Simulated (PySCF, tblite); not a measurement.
# C3H8SeSi: protonation, part 2 of 3

tblite 0.8.0 and PySCF 2.14.0. Atoms count from 0. Earlier steps stand in the parts before.

## 7. Harmonic vibrations with GFN2-xTB

Job settings and geometry (Å):

```
{"job": {"kind": "ir", "xc": "GFN2-xTB", "basis": "xTB"}, "charge": 1, "multiplicity": 1}
C     -0.065215    -1.496159     0.034369
C     -1.023115    -0.395615    -0.386675
C     -0.841027     0.863407     0.466137
Si     0.996024     1.380293     0.525675
Se     1.806271    -0.875704    -0.048301
H     -0.220414    -1.794803     1.074519
H     -0.147005    -2.382673    -0.596416
H     -2.041578    -0.773363    -0.275275
H     -1.198060     0.667376     1.481656
H     -1.466834     1.664537     0.070375
H      1.607337     1.574538     1.835360
H      1.510175     2.173477    -0.588827
H      1.818313    -0.660215    -1.486275
H     -0.879115    -0.160140    -1.443486
```

The log of the run:

```text
mode    cm-1     km/mol
  1      88.2      2.03
  2     227.1     11.86
  3     252.5      2.33
  4     278.9     37.56
  5     404.0     17.71
  6     457.0     27.85
  7     473.1      4.56
  8     525.4      2.26
  9     532.3      3.75
 10     621.8    178.06
 11     663.4     21.31
 12     695.7     77.73
 13     713.0    183.47
 14     763.1     84.58
 15     826.1     12.25
 16     931.6      9.52
 17     960.3     17.24
 18    1035.1      8.50
 19    1084.8      0.49
 20    1129.0      7.65
 21    1175.0      4.97
 22    1218.9     14.37
 23    1251.9     14.73
 24    1318.3      1.01
 25    1408.2     12.74
 26    1426.4     15.24
 27    1466.5     16.73
 28    2016.5    219.45
 29    2287.0     84.98
 30    2320.4    174.10
 31    2955.0      5.00
 32    2959.1      1.19
 33    2981.4      4.82
 34    2983.1      4.30
 35    2993.9      2.32
 36    2999.7      6.22
ZPE 277.673  H(298)-E 298.963  G(298)-E 195.057 kJ/mol  S 348.50 J/(mol K)
```

The strongest bands and the atoms that carry them (share of the mass-weighted mode):

| cm⁻¹ | km/mol | atoms |
| --- | --- | --- |
| 279 | 37.6 | Si3 58 % |
| 622 | 178.1 | H10 45 %, H11 40 % |
| 696 | 77.7 | C2 31 %, Si3 17 %, H11 15 %, H10 12 % |
| 713 | 183.5 | H10 35 %, H11 34 %, Si3 16 % |
| 763 | 84.6 | H9 30 %, C2 28 %, H8 17 % |
| 2016 | 219.4 | H12 99 % |
| 2287 | 85.0 | H11 91 % |
| 2320 | 174.1 | H10 90 % |

## 8. Relaxing the molecule at PBE0-D3(BJ)/def2-SVP

This step treats C₃H₉SeSi+, `C1C[SiH2][SeH+]C1`.

Settings changed since step 7:

```diff
@@ -1,2 +1,2 @@
-{"job": {"kind": "ir", "xc": "GFN2-xTB", "basis": "xTB"}, "charge": 1, "multiplicity": 1}
+{"job": {"xc": "PBE0", "basis": "def2-SVP", "d3": "d3bj", "grid": 1, "kind": "geom"}, "charge": 1, "multiplicity": 1}
 C     -0.065215    -1.496159     0.034369
```

The log of the run:

```text
step   0  E = -2809.52878837  max force = 0.017548
step   1  E = -2809.53102894  max force = 0.007034
step   2  E = -2809.53134474  max force = 0.002245
step   3  E = -2809.53140957  max force = 0.001230
step   4  E = -2809.53142922  max force = 0.000423
step   5  E = -2809.53144604  max force = 0.000652
step   6  E = -2809.53143329  max force = 0.001060
step   7  E = -2809.53142103  max force = 0.000871
step   8  E = -2809.53143371  max force = 0.000160
step   9  E = -2809.53143642  max force = 0.000176
step  10  E = -2809.53143752  max force = 0.000086
step  11  E = -2809.53143690  max force = 0.000041
step  12  E = -2809.53143703  max force = 0.000051
optimisation converged
```

Wall time 4.7 min (1 thread of AMD EPYC, shared host); peak memory 0.64 GiB.

Step by step:

| step | energy from step 0 (eV) | largest force component (eV/Å) |
| --- | --- | --- |
| 0 | 0.0000 | 0.9024 |
| 1 | -0.0610 | 0.3617 |
| 2 | -0.0696 | 0.1154 |
| 3 | -0.0713 | 0.0632 |
| 4 | -0.0719 | 0.0218 |
| 5 | -0.0723 | 0.0335 |
| 6 | -0.0720 | 0.0545 |
| 7 | -0.0716 | 0.0448 |
| 8 | -0.0720 | 0.0082 |
| 9 | -0.0721 | 0.0091 |
| 10 | -0.0721 | 0.0044 |
| 11 | -0.0721 | 0.0021 |
| 12 | -0.0721 | 0.0026 |

Distances of close pairs at the start and the end, largest changes first:

```
   bond  before (Å)  after (Å)  change (Å)
Si3–Se4       2.465      2.423      -0.042
 C2–Si3       1.909      1.879      -0.030
Si3–H10       1.458      1.482      +0.023
Se4–H12       1.454      1.476      +0.022
Si3–H11       1.461      1.484      +0.022
  C2–H9       1.091      1.102      +0.011
  C1–H7       1.092      1.103      +0.011
 C1–H13       1.092      1.103      +0.011
```

The final coordinates are the input of the step that follows.

```
                         at the end point                value
  point group (found at 0.08 Å tolerance)                   C1
rotational constants (GHz, main isotopes)  3.500, 2.184, 1.449
```

## 9. Single point (C₃H₉SeSi+, C1C[SiH2][SeH+]C1): wB97X-D3(BJ)/def2-TZVP

Geometry: PBE0-D3(BJ)/def2-SVP.

Job settings and geometry (Å):

```
{"job": {"kind": "sp", "xc": "wB97X", "basis": "def2-TZVP", "d3": "d3bj", "grid": 2}, "charge": 1, "multiplicity": 1}
C     -0.137692    -1.505279    -0.130933
C     -1.097694    -0.336736    -0.248458
C     -0.731658     0.806487     0.698888
Si     1.065360     1.298802     0.456328
Se     1.741502    -0.898658    -0.308482
H     -0.151318    -1.973719     0.865357
H     -0.280585    -2.290367    -0.886579
H     -2.109047    -0.713907    -0.020430
H     -0.863514     0.504817     1.752067
H     -1.381244     1.682370     0.538646
H      1.887476     1.549958     1.663138
H      1.383185     2.181308    -0.693268
H      1.656392    -0.542696    -1.738879
H     -1.133821     0.016888    -1.292412
```

The log of the run:

```text
coarse grid: 51536 points
cycle   1  E = -2810.5744418276  dE = -6.784e-02  |g| = 4.654e-01  |ddm| = 2.716e+00
cycle   2  E = -2810.6136421699  dE = -3.920e-02  |g| = 3.239e-01  |ddm| = 6.222e-01
cycle   3  E = -2810.6271487171  dE = -1.351e-02  |g| = 3.579e-02  |ddm| = 2.058e-01
cycle   4  E = -2810.6275740560  dE = -4.253e-04  |g| = 1.332e-02  |ddm| = 7.190e-02
cycle   5  E = -2810.6276265056  dE = -5.245e-05  |g| = 3.385e-03  |ddm| = 1.793e-02
cycle   6  E = -2810.6276316936  dE = -5.188e-06  |g| = 1.191e-03  |ddm| = 5.852e-03
final grid: 106976 points
cycle   7  E = -2810.6276209965  dE = -4.835e-07  |g| = 9.068e-04  |ddm| = 2.683e-03
cycle   8  E = -2810.6276210876  dE = -9.108e-08  |g| = 8.391e-04  |ddm| = 1.182e-03
cycle   9  E = -2810.6276212419  dE = -1.543e-07  |g| = 6.822e-05  |ddm| = 5.118e-04
cycle  10  E = -2810.6276212474  dE = -5.474e-09  |g| = 3.167e-05  |ddm| = 2.487e-04
converged SCF energy = -2810.6276212474
```

Run time: 43 s. Hardware: 1 thread of AMD EPYC, shared host; peak memory 0.81 GiB.

## 10. Optimising the geometry with GFN2-xTB

This step treats C₃H₉SeSi+, `C=CC[SiH2][SeH2+]`.

Job settings and geometry (Å):

```
{"job": {"kind": "relax", "xc": "GFN2-xTB", "basis": "xTB"}, "charge": 1, "multiplicity": 1}
C     -0.900100    -1.729800    -0.245000
C     -1.085400    -0.389300    -0.336100
C     -0.649200     0.571900     0.739800
Si     0.992600     1.402800     0.290800
Se     2.645000    -0.186000     0.304000
H     -0.511500    -2.203100     0.644600
H     -1.206600    -2.370400    -1.077800
H     -1.480300     0.038900    -1.228800
H     -0.542500     0.087800     1.718100
H     -1.417800     1.387400     0.847300
H      1.397000     2.369400     1.349700
H      0.873800     2.081700    -1.004900
H      1.855400    -1.051000    -0.586200
H      4.026600    -0.162400     0.962700
```

The log of the run:

```text
step      E/eV     max force
  0    -418.56043    2.612
  1    -418.73928    1.902
  2    -418.94208    1.206
  3    -419.21097    1.507
  4    -419.48750    1.214
  5    -419.59978    1.005
  6    -419.70190    0.931
  7    -419.78728    0.928
  8    -419.84789    1.009
  9    -419.92493    0.869
 10    -419.97894    0.744
 11    -420.02895    0.740
 12    -420.06665    0.678
 13    -420.10034    0.449
 14    -420.12298    0.310
 15    -420.13900    0.376
 16    -420.14961    0.367
 17    -420.15989    0.296
 18    -420.16938    0.224
 19    -420.17923    0.327
 20    -420.19158    0.451
 21    -420.20609    0.409
 22    -420.22131    0.441
 23    -420.23587    0.349
 24    -420.25218    0.251
 25    -420.25898    0.231
 26    -420.26694    0.210
 27    -420.27041    0.145
 28    -420.27332    0.130
 29    -420.27614    0.157
 30    -420.27916    0.192
 31    -420.28132    0.130
 32    -420.28277    0.107
 33    -420.28399    0.093
 34    -420.28527    0.128
 35    -420.28635    0.112
 36    -420.28700    0.057
 37    -420.28745    0.059
 38    -420.28803    0.083
 39    -420.28898    0.120
 40    -420.29043    0.130
 41    -420.29211    0.125
 42    -420.29342    0.101
 43    -420.29436    0.090
 44    -420.29530    0.104
 45    -420.29644    0.131
 46    -420.29755    0.126
 47    -420.29835    0.083
 48    -420.29888    0.063
 49    -420.29944    0.085
 50    -420.30035    0.124
 51    -420.30155    0.129
 52    -420.30262    0.084
 53    -420.30333    0.075
 54    -420.30392    0.077
 55    -420.30468    0.104
 56    -420.30566    0.102
 57    -420.30658    0.066
 58    -420.30725    0.060
 59    -420.30782    0.060
 60    -420.30852    0.074
 61    -420.30938    0.082
 62    -420.31005    0.058
 63    -420.31048    0.061
 64    -420.31086    0.051
 65    -420.31137    0.079
 66    -420.31203    0.099
 67    -420.31257    0.071
 68    -420.31285    0.044
 69    -420.31303    0.042
 70    -420.31328    0.045
 71    -420.31358    0.057
 72    -420.31383    0.034
 73    -420.31399    0.034
 74    -420.31414    0.037
 75    -420.31440    0.071
 76    -420.31483    0.095
 77    -420.31539    0.079
 78    -420.31588    0.060
 79    -420.31623    0.060
 80    -420.31658    0.076
 81    -420.31707    0.104
 82    -420.31759    0.089
 83    -420.31804    0.046
 84    -420.31840    0.048
 85    -420.31882    0.074
 86    -420.31950    0.109
 87    -420.32044    0.103
 88    -420.32140    0.100
 89    -420.32252    0.110
 90    -420.32402    0.119
 91    -420.32655    0.225
 92    -420.32686    0.166
 93    -420.33076    0.142
 94    -420.33222    0.096
 95    -420.33319    0.069
 96    -420.33368    0.077
 97    -420.33406    0.061
 98    -420.33462    0.053
 99    -420.33493    0.041
100    -420.33513    0.027
101    -420.33525    0.024
102    -420.33535    0.020
103    -420.33543    0.022
104    -420.33550    0.016
105    -420.33556    0.017
106    -420.33561    0.016
107    -420.33566    0.020
108    -420.33574    0.021
109    -420.33586    0.020
110    -420.33597    0.021
111    -420.33605    0.019
112    -420.33610    0.013
113    -420.33612    0.010
114    -420.33614    0.010
```

Relaxation path: (not every step is listed)

```
step  energy from step 0 (eV)  largest force (eV/Å)
   0                   0.0000                2.6122
   1                  -0.1789                1.9022
   2                  -0.3816                1.2058
   3                  -0.6505                1.5070
   4                  -0.9271                1.2138
   5                  -1.0394                1.0045
   6                  -1.1415                0.9305
   7                  -1.2269                0.9283
   8                  -1.2875                1.0086
  18                  -1.6089                0.2235
  28                  -1.7129                0.1299
  38                  -1.7276                0.0832
  48                  -1.7385                0.0626
  58                  -1.7468                0.0599
  68                  -1.7524                0.0442
  78                  -1.7554                0.0602
  88                  -1.7610                0.1004
  98                  -1.7742                0.0526
 108                  -1.7753                0.0206
 109                  -1.7754                0.0201
 110                  -1.7755                0.0214
 111                  -1.7756                0.0193
 112                  -1.7757                0.0129
 113                  -1.7757                0.0103
 114                  -1.7757                0.0096
```

Distances of close pairs at the start and the end, largest changes first:

| bond | before (Å) | after (Å) | change (Å) |
| --- | --- | --- | --- |
| Si3–Se4 | 2.292 | 2.521 | +0.229 |
| Se4–H13 | 1.531 | 1.451 | -0.080 |
| C2–H9 | 1.126 | 1.091 | -0.035 |
| C0–C1 | 1.356 | 1.326 | -0.030 |
| Si3–H10 | 1.490 | 1.461 | -0.029 |
| Se4–H12 | 1.471 | 1.445 | -0.026 |
| C0–H6 | 1.094 | 1.076 | -0.018 |
| C1–H7 | 1.066 | 1.081 | +0.015 |

The next job starts from the end point, and lists it.

## 11. Harmonic vibrations with GFN2-xTB

Job settings and geometry (Å):

```
{"job": {"kind": "ir", "xc": "GFN2-xTB", "basis": "xTB"}, "charge": 1, "multiplicity": 1}
C     -0.735445    -1.702733     0.034503
C     -0.952963    -0.441784    -0.313860
C     -0.821378     0.711021     0.640599
Si     0.919346     1.478645     0.536818
Se     2.188535    -0.676202     0.215390
H     -0.516422    -1.984485     1.054398
H     -0.863010    -2.510943    -0.664725
H     -1.233802    -0.190978    -1.326901
H     -0.993010     0.361021     1.663912
H     -1.581840     1.462494     0.421931
H      1.565813     1.948311     1.759823
H      1.295458     2.181017    -0.690882
H      2.204940    -0.682472    -1.229453
H      3.520676    -0.104892     0.276621
```

The log of the run:

```text
mode    cm-1     km/mol
  1      52.1      1.26
  2     108.6      1.96
  3     118.4      0.91
  4     172.9     10.43
  5     208.1     28.05
  6     260.2     29.54
  7     397.5     20.11
  8     415.8      9.37
  9     438.9      9.12
 10     473.6     10.84
 11     507.8      0.79
 12     606.0     11.94
 13     627.4    212.93
 14     711.6    172.21
 15     759.1     57.83
 16     774.6    119.92
 17     902.1     12.50
 18     936.1     12.09
 19     972.2     43.24
 20    1010.9     37.99
 21    1016.5     18.17
 22    1147.0     27.65
 23    1182.6     24.33
 24    1274.9      5.43
 25    1383.7      1.47
 26    1410.9     16.25
 27    1669.7     14.02
 28    2040.4    206.06
 29    2077.7    165.00
 30    2270.4     97.82
 31    2294.4    158.35
 32    2942.2     10.89
 33    2986.1      4.17
 34    3069.8      3.99
 35    3079.7     16.33
 36    3134.7      3.10
ZPE 259.795  H(298)-E 285.686  G(298)-E 171.541 kJ/mol  S 382.85 J/(mol K)
```

The strongest bands and the atoms that carry them (share of the mass-weighted mode):

| cm⁻¹ | km/mol | atoms |
| --- | --- | --- |
| 627 | 212.9 | H11 46 %, H10 38 % |
| 712 | 172.2 | H11 49 %, H10 41 % |
| 759 | 57.8 | C2 41 %, Si3 20 %, H8 13 % |
| 775 | 119.9 | H9 30 %, C2 29 %, H8 19 % |
| 2040 | 206.1 | H13 99 % |
| 2078 | 165.0 | H12 98 % |
| 2270 | 97.8 | H11 94 % |
| 2294 | 158.3 | H10 94 % |

## 12. Relaxing the molecule at PBE0-D3(BJ)/def2-SVP

This step treats C₃H₉SeSi+, `C=CC[SiH2][SeH2+]`.

Settings changed since step 11:

```diff
@@ -1,2 +1,2 @@
-{"job": {"kind": "ir", "xc": "GFN2-xTB", "basis": "xTB"}, "charge": 1, "multiplicity": 1}
+{"job": {"xc": "PBE0", "basis": "def2-SVP", "d3": "d3bj", "grid": 1, "kind": "geom"}, "charge": 1, "multiplicity": 1}
 C     -0.735445    -1.702733     0.034503
```

The log of the run:

```text
step   0  E = -2809.47924975  max force = 0.022757
step   1  E = -2809.48308781  max force = 0.008610
step   2  E = -2809.48324287  max force = 0.006152
step   3  E = -2809.48387579  max force = 0.002932
step   4  E = -2809.48394778  max force = 0.002402
step   5  E = -2809.48397031  max force = 0.002095
step   6  E = -2809.48404993  max force = 0.000610
step   7  E = -2809.48404366  max force = 0.000916
step   8  E = -2809.48405719  max force = 0.000544
step   9  E = -2809.48407444  max force = 0.000130
step  10  E = -2809.48407959  max force = 0.000148
optimisation converged
```

Wall time 4.1 min (1 thread of AMD EPYC, shared host); peak memory 0.64 GiB.

The steps of the relaxation:

```csv
step,energy from step 0 (eV),largest force component (eV/Å)
0,0.0000,1.1702
1,-0.1044,0.4427
2,-0.1087,0.3163
3,-0.1259,0.1508
4,-0.1278,0.1235
5,-0.1285,0.1077
6,-0.1306,0.0314
7,-0.1304,0.0471
8,-0.1308,0.0280
9,-0.1313,0.0067
10,-0.1314,0.0076
```

Distances of close pairs at the start and the end, largest changes first:

```csv
bond,before (Å),after (Å),change (Å)
Si3–Se4,2.521,2.439,-0.082
C2–Si3,1.905,1.870,-0.035
Se4–H13,1.451,1.482,+0.032
Se4–H12,1.445,1.474,+0.029
Si3–H10,1.461,1.485,+0.024
Si3–H11,1.464,1.484,+0.020
C0–H6,1.076,1.093,+0.017
C1–H7,1.081,1.097,+0.017
```

The next job starts from the end point, and lists it.

```csv
at the end point,value
point group (found at 0.08 Å tolerance),C1
"rotational constants (GHz, main isotopes)","3.048, 1.728, 1.180"
```

## 13. Single point (C3H9SeSi+, C=CC[SiH2][SeH2+]): wB97X-D3(BJ)/def2-TZVP

Geometry: PBE0-D3(BJ)/def2-SVP.

Job settings and geometry (Å):

```
{"job": {"kind": "sp", "xc": "wB97X", "basis": "def2-TZVP", "d3": "d3bj", "grid": 2}, "charge": 1, "multiplicity": 1}
C     -0.843252    -1.748295     0.014336
C     -0.975512    -0.432697    -0.196295
C     -0.711975     0.620469     0.837270
Si     0.943722     1.419857     0.496732
Se     2.261630    -0.590746     0.084683
H     -0.589587    -2.155210     0.999662
H     -1.045321    -2.469542    -0.781829
H     -1.278480    -0.078721    -1.189832
H     -0.696592     0.204700     1.858500
H     -1.477254     1.416771     0.816972
H      1.696436     2.025540     1.624173
H      1.077159     2.159129    -0.782752
H      2.068156    -0.621708    -1.375975
H      3.566811     0.103285    -0.027070
```

The log of the run:

```text
coarse grid: 51536 points
cycle   1  E = -2810.5188221045  dE = -2.201e-01  |g| = 4.848e-01  |ddm| = 2.705e+00
cycle   2  E = -2810.5665701359  dE = -4.775e-02  |g| = 3.289e-01  |ddm| = 7.712e-01
cycle   3  E = -2810.5803591175  dE = -1.379e-02  |g| = 4.328e-02  |ddm| = 2.371e-01
cycle   4  E = -2810.5808775656  dE = -5.184e-04  |g| = 2.046e-02  |ddm| = 7.813e-02
cycle   5  E = -2810.5809822378  dE = -1.047e-04  |g| = 6.118e-03  |ddm| = 2.182e-02
cycle   6  E = -2810.5809945038  dE = -1.227e-05  |g| = 2.062e-03  |ddm| = 7.660e-03
cycle   7  E = -2810.5809959114  dE = -1.408e-06  |g| = 4.918e-04  |ddm| = 2.880e-03
final grid: 106976 points
cycle   8  E = -2810.5809521665  dE = -1.191e-07  |g| = 3.512e-04  |ddm| = 1.775e-03
cycle   9  E = -2810.5809521866  dE = -2.008e-08  |g| = 2.693e-04  |ddm| = 5.146e-04
cycle  10  E = -2810.5809521944  dE = -7.843e-09  |g| = 3.699e-05  |ddm| = 1.799e-04
converged SCF energy = -2810.5809521944
```

Wall time 53 s (1 thread of AMD EPYC, shared host); peak memory 0.8 GiB.

[end of part 2 of 3]
